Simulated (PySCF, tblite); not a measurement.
# BrGe₂H₉OSi₂: Lewis adducts

What do calculations give for the Lewis adducts of BrGe₂H₉OSi₂ (`[SiH3][GeH2][GeH2][O][SiH2]Br`)?

Computed with tblite 0.8.0 and PySCF 2.14.0 and routines of our own; the level stands in each step. Atoms count from 0.

## Step 1: The system as given

15 atoms, charge 0, multiplicity 1; geometry from: start built from the parent or by distance geometry.

## Step 2: Relaxing the molecule with GFN2-xTB

What the job is given:

```
{"job": {"kind": "relax", "xc": "GFN2-xTB", "basis": "xTB"}, "charge": 0, "multiplicity": 1}
Si     2.494300     0.467100     0.566700
Ge     0.969000    -1.191300     0.001000
Ge    -0.636200    -0.318300    -1.481300
O     -1.356600     1.220500    -0.850000
Si    -2.389500     0.748100     0.484800
Br    -1.312000     1.021300     2.423800
H      3.468800    -0.042600     1.514300
H      3.170600     0.942900    -0.641800
H      1.759900     1.590600     1.178300
H      0.264200    -1.704300     1.314500
H      1.723000    -2.378900    -0.659900
H     -1.766800    -1.370200    -1.762800
H      0.039300     0.011900    -2.810800
H     -2.869200    -0.635000     0.357800
H     -3.567600     1.654000     0.472500
```

On the command line:

```bash
$ OMP_NUM_THREADS=1 python redox_run.py task.json out
```

One launch serves the whole session: the jobs run in the order shown.

What it wrote:

```text
step      E/eV     max force
  0    -548.92202    3.049
  1    -549.13696    2.191
  2    -549.21380    4.419
  3    -549.36888    0.698
  4    -549.41746    0.593
  5    -549.53420    0.799
  6    -549.56612    0.754
  7    -549.62415    0.369
  8    -549.63654    0.302
  9    -549.66153    0.382
 10    -549.67775    0.399
 11    -549.70017    0.344
 12    -549.71461    0.262
 13    -549.72371    0.281
 14    -549.73101    0.249
 15    -549.73876    0.259
 16    -549.74540    0.304
 17    -549.75179    0.302
 18    -549.75756    0.206
 19    -549.76187    0.141
 20    -549.76576    0.169
 21    -549.77056    0.222
 22    -549.77647    0.285
 23    -549.78319    0.274
 24    -549.78954    0.219
 25    -549.79412    0.152
 26    -549.79712    0.139
 27    -549.79980    0.144
 28    -549.80272    0.154
 29    -549.80583    0.191
 30    -549.80875    0.166
 31    -549.81076    0.119
 32    -549.81215    0.117
 33    -549.81354    0.117
 34    -549.81526    0.156
 35    -549.81753    0.156
 36    -549.82012    0.116
 37    -549.82210    0.085
 38    -549.82310    0.065
 39    -549.82379    0.113
 40    -549.82456    0.074
 41    -549.82564    0.088
 42    -549.82834    0.138
 43    -549.82962    0.121
 44    -549.83093    0.060
 45    -549.83146    0.050
 46    -549.83189    0.064
 47    -549.83246    0.074
 48    -549.83338    0.105
 49    -549.83446    0.104
 50    -549.83527    0.062
 51    -549.83563    0.049
 52    -549.83585    0.038
 53    -549.83610    0.046
 54    -549.83640    0.052
 55    -549.83669    0.048
 56    -549.83691    0.039
 57    -549.83706    0.029
 58    -549.83724    0.029
 59    -549.83745    0.041
 60    -549.83788    0.058
 61    -549.83836    0.059
 62    -549.83878    0.051
 63    -549.83901    0.032
 64    -549.83913    0.029
 65    -549.83924    0.035
 66    -549.83938    0.033
 67    -549.83954    0.039
 68    -549.83969    0.036
 69    -549.83978    0.021
 70    -549.83983    0.018
 71    -549.83986    0.012
 72    -549.83990    0.019
 73    -549.83996    0.029
 74    -549.84005    0.035
 75    -549.84015    0.026
 76    -549.84020    0.015
 77    -549.84022    0.014
 78    -549.84025    0.017
 79    -549.84029    0.027
 80    -549.84037    0.034
 81    -549.84048    0.029
 82    -549.84057    0.018
 83    -549.84061    0.014
 84    -549.84064    0.013
 85    -549.84067    0.019
 86    -549.84074    0.027
 87    -549.84084    0.034
 88    -549.84094    0.028
 89    -549.84099    0.014
 90    -549.84101    0.010
 91    -549.84102    0.010
```

Hardware: 1 thread of Intel Xeon at 2.70GHz, shared host.

Step by step: (not every step is listed)

```csv
step,energy from step 0 (eV),largest force (eV/Å)
0,0.0000,3.0489
1,-0.2149,2.1912
2,-0.2918,4.4189
3,-0.4469,0.6979
4,-0.4954,0.5928
5,-0.6122,0.7988
6,-0.6441,0.7543
7,-0.7021,0.3691
8,-0.7145,0.3015
15,-0.8167,0.2592
22,-0.8545,0.2855
29,-0.8838,0.1907
36,-0.8981,0.1158
43,-0.9076,0.1211
50,-0.9133,0.0619
57,-0.9150,0.0290
64,-0.9171,0.0287
71,-0.9178,0.0122
78,-0.9182,0.0172
85,-0.9187,0.0190
86,-0.9187,0.0266
87,-0.9188,0.0345
88,-0.9189,0.0284
89,-0.9190,0.0143
90,-0.9190,0.0105
91,-0.9190,0.0099
```

Close pairs (by a distance rule), those that changed most:

```csv
bond,before (Å),after (Å),change (Å)
O3–Si4,1.753,1.592,-0.161
Ge1–Ge2,2.353,2.417,+0.064
Ge1–H9,1.576,1.518,-0.058
Si0–Ge1,2.323,2.367,+0.044
Ge2–H11,1.570,1.529,-0.040
Si4–H14,1.486,1.449,-0.037
Ge1–H10,1.554,1.526,-0.028
Si0–H8,1.475,1.457,-0.018
```

The final coordinates are the input of the step that follows.

## Step 3: Infrared spectrum with GFN2-xTB

What the job is given:

```
{"job": {"kind": "ir", "xc": "GFN2-xTB", "basis": "xTB"}, "charge": 0, "multiplicity": 1}
Si     2.683979     0.540317     0.721120
Ge     1.086511    -1.066424     0.034813
Ge    -0.601141    -0.538133    -1.613158
O     -1.947168     0.404782    -0.864953
Si    -2.685576     0.739133     0.504693
Br    -1.128264     1.113859     2.038165
H      3.662586    -0.141988     1.568379
H      3.379278     0.995830    -0.490798
H      2.045225     1.651396     1.413596
H      0.318989    -1.805571     1.116347
H      1.732910    -2.260553    -0.661639
H     -1.429604    -1.655751    -2.248717
H     -0.313642     0.424205    -2.762246
H     -3.440949    -0.387472     1.027861
H     -3.371962     2.002350     0.323743
```

What it wrote:

```text
mode    cm-1     km/mol
  1     -34.2      0.04
  2       6.1      3.47
  3      41.5     11.09
  4      51.1      0.13
  5      58.1      2.26
  6      73.8      0.51
  7      96.1      7.12
  8     219.4     12.63
  9     229.6     18.95
 10     282.7     18.68
 11     299.8     18.80
 12     343.2     46.21
 13     345.7     17.29
 14     428.7     44.99
 15     472.9     21.63
 16     482.2      5.99
 17     534.4     97.03
 18     570.6    507.81
 19     613.7      8.08
 20     619.5     57.87
 21     620.7    179.71
 22     673.0    197.13
 23     750.1    229.33
 24     752.6    171.87
 25     759.4    567.77
 26     776.6    233.89
 27     779.8    148.96
 28     826.8    482.38
 29     892.8    143.05
 30    1018.8    437.72
 31    1742.2    553.37
 32    1803.0    203.33
 33    1836.0    747.22
 34    1879.8    698.54
 35    2204.9    253.78
 36    2258.5    212.35
 37    2320.6    239.49
 38    2324.0    257.44
 39    2372.6    237.58
ZPE 193.768  H(298)-E 232.056  G(298)-E 84.871 kJ/mol  S 493.66 J/(mol K)
```

Which atoms move in the most intense modes:

```csv
cm⁻¹,km/mol,atoms
571,507.8,"H9 65 %, H12 10 %"
759,567.8,"H13 25 %, H14 20 %, H8 19 %, H6 16 %"
827,482.4,"H12 47 %, H11 43 %"
1019,437.7,"O3 69 %, Si4 28 %"
1742,553.4,"H11 64 %, H12 33 %"
1836,747.2,"H12 62 %, H11 28 %"
1880,698.5,"H9 73 %, H10 24 %"
2324,257.4,H13 90 %
```

## Step 4: Geometry optimisation with GFN2-xTB

This step treats NH3, `N`.

What the job is given:

```
{"job": {"kind": "relax", "xc": "GFN2-xTB", "basis": "xTB"}, "charge": 0, "multiplicity": 1}
N      0.022700    -0.022200     0.250600
H     -0.631200    -0.754700    -0.110400
H     -0.349000     0.893800    -0.078000
H      0.978000    -0.107300    -0.107900
```

What it wrote:

```text
step      E/eV     max force
  0    -120.37557    1.442
  1    -120.42152    0.714
  2    -120.43392    0.374
  3    -120.43876    0.326
  4    -120.44421    0.024
  5    -120.44423    0.006
```

Step by step:

```csv
step,energy from step 0 (eV),largest force (eV/Å)
0,0.0000,1.4415
1,-0.0460,0.7136
2,-0.0584,0.3745
3,-0.0632,0.3257
4,-0.0686,0.0239
5,-0.0687,0.0057
```

Close pairs (by a distance rule), those that changed most:

```csv
bond,before (Å),after (Å),change (Å)
N0–H1,1.046,1.013,-0.034
N0–H2,1.042,1.013,-0.029
N0–H3,1.024,1.013,-0.011
```

The next job starts from the end point, and lists it.

## Step 5: Infrared spectrum with GFN2-xTB

What the job is given:

```
{"job": {"kind": "ir", "xc": "GFN2-xTB", "basis": "xTB"}, "charge": 0, "multiplicity": 1}
N      0.007971    -0.004643     0.263504
H     -0.580362    -0.736189    -0.115871
H     -0.345183     0.881269    -0.077014
H      0.938043    -0.130891    -0.116327
```

What it wrote:

```text
mode    cm-1     km/mol
  1    1160.2    211.35
  2    1593.1     27.58
  3    1593.2     27.57
  4    3426.3      0.20
  5    3477.8      5.48
  6    3478.9      5.48
ZPE 88.101  H(298)-E 98.086  G(298)-E 40.750 kJ/mol  S 192.31 J/(mol K)
```

Which atoms move in the most intense modes:

```csv
cm⁻¹,km/mol,atoms
1160,211.3,"H1 28 %, H2 28 %, H3 28 %, N0 16 %"
1593,27.6,"H1 55 %, H2 24 %, H3 15 %"
1593,27.6,"H3 48 %, H2 38 %"
3426,0.2,"H2 34 %, H1 32 %, H3 32 %"
3478,5.5,"H2 60 %, H3 17 %, H1 16 %"
3479,5.5,"H1 46 %, H3 46 %"
```

## Step 6: Single point (BrGe2H9OSi2): M06-2X/ma-def2-SVP

Geometry: GFN2-xTB.

What the job is given:

```
{"job": {"kind": "sp", "xc": "M06-2X", "basis": "ma-def2-SVP", "grid": 3}, "charge": 0, "multiplicity": 1}
Si     2.683979     0.540317     0.721120
Ge     1.086511    -1.066424     0.034813
Ge    -0.601141    -0.538133    -1.613158
O     -1.947168     0.404782    -0.864953
Si    -2.685576     0.739133     0.504693
Br    -1.128264     1.113859     2.038165
H      3.662586    -0.141988     1.568379
H      3.379278     0.995830    -0.490798
H      2.045225     1.651396     1.413596
H      0.318989    -1.805571     1.116347
H      1.732910    -2.260553    -0.661639
H     -1.429604    -1.655751    -2.248717
H     -0.313642     0.424205    -2.762246
H     -3.440949    -0.387472     1.027861
H     -3.371962     2.002350     0.323743
```

What it wrote:

```text
coarse grid: 62416 points
cycle   1  E = -7386.6850393833  dE = -1.934e+00  |g| = 7.039e-01  |ddm| = 4.020e+00
cycle   2  E = -7386.6148423811  dE =  7.020e-02  |g| = 9.622e-01  |ddm| = 1.393e+00
cycle   3  E = -7386.7887717866  dE = -1.739e-01  |g| = 8.513e-02  |ddm| = 7.852e-01
cycle   4  E = -7386.7902668415  dE = -1.495e-03  |g| = 3.771e-02  |ddm| = 1.515e-01
cycle   5  E = -7386.7905388744  dE = -2.720e-04  |g| = 4.972e-03  |ddm| = 5.065e-02
cycle   6  E = -7386.7905454699  dE = -6.596e-06  |g| = 8.339e-04  |ddm| = 9.791e-03
final grid: 202424 points
cycle   7  E = -7386.7881119903  dE = -6.245e-06  |g| = 1.164e-03  |ddm| = 1.757e-02
cycle   8  E = -7386.7881122122  dE = -2.220e-07  |g| = 1.025e-03  |ddm| = 3.497e-03
cycle   9  E = -7386.7881123815  dE = -1.692e-07  |g| = 2.069e-04  |ddm| = 9.993e-04
cycle  10  E = -7386.7881123913  dE = -9.857e-09  |g| = 1.272e-04  |ddm| = 3.978e-04
cycle  11  E = -7386.7881123949  dE = -3.580e-09  |g| = 1.738e-05  |ddm| = 1.888e-04
converged SCF energy = -7386.7881123949
```

Run time: 72 s. Hardware: 1 thread of Intel Xeon at 2.70GHz, shared host; peak memory 0.8 GiB.

(Continued in part 2 of 4.)
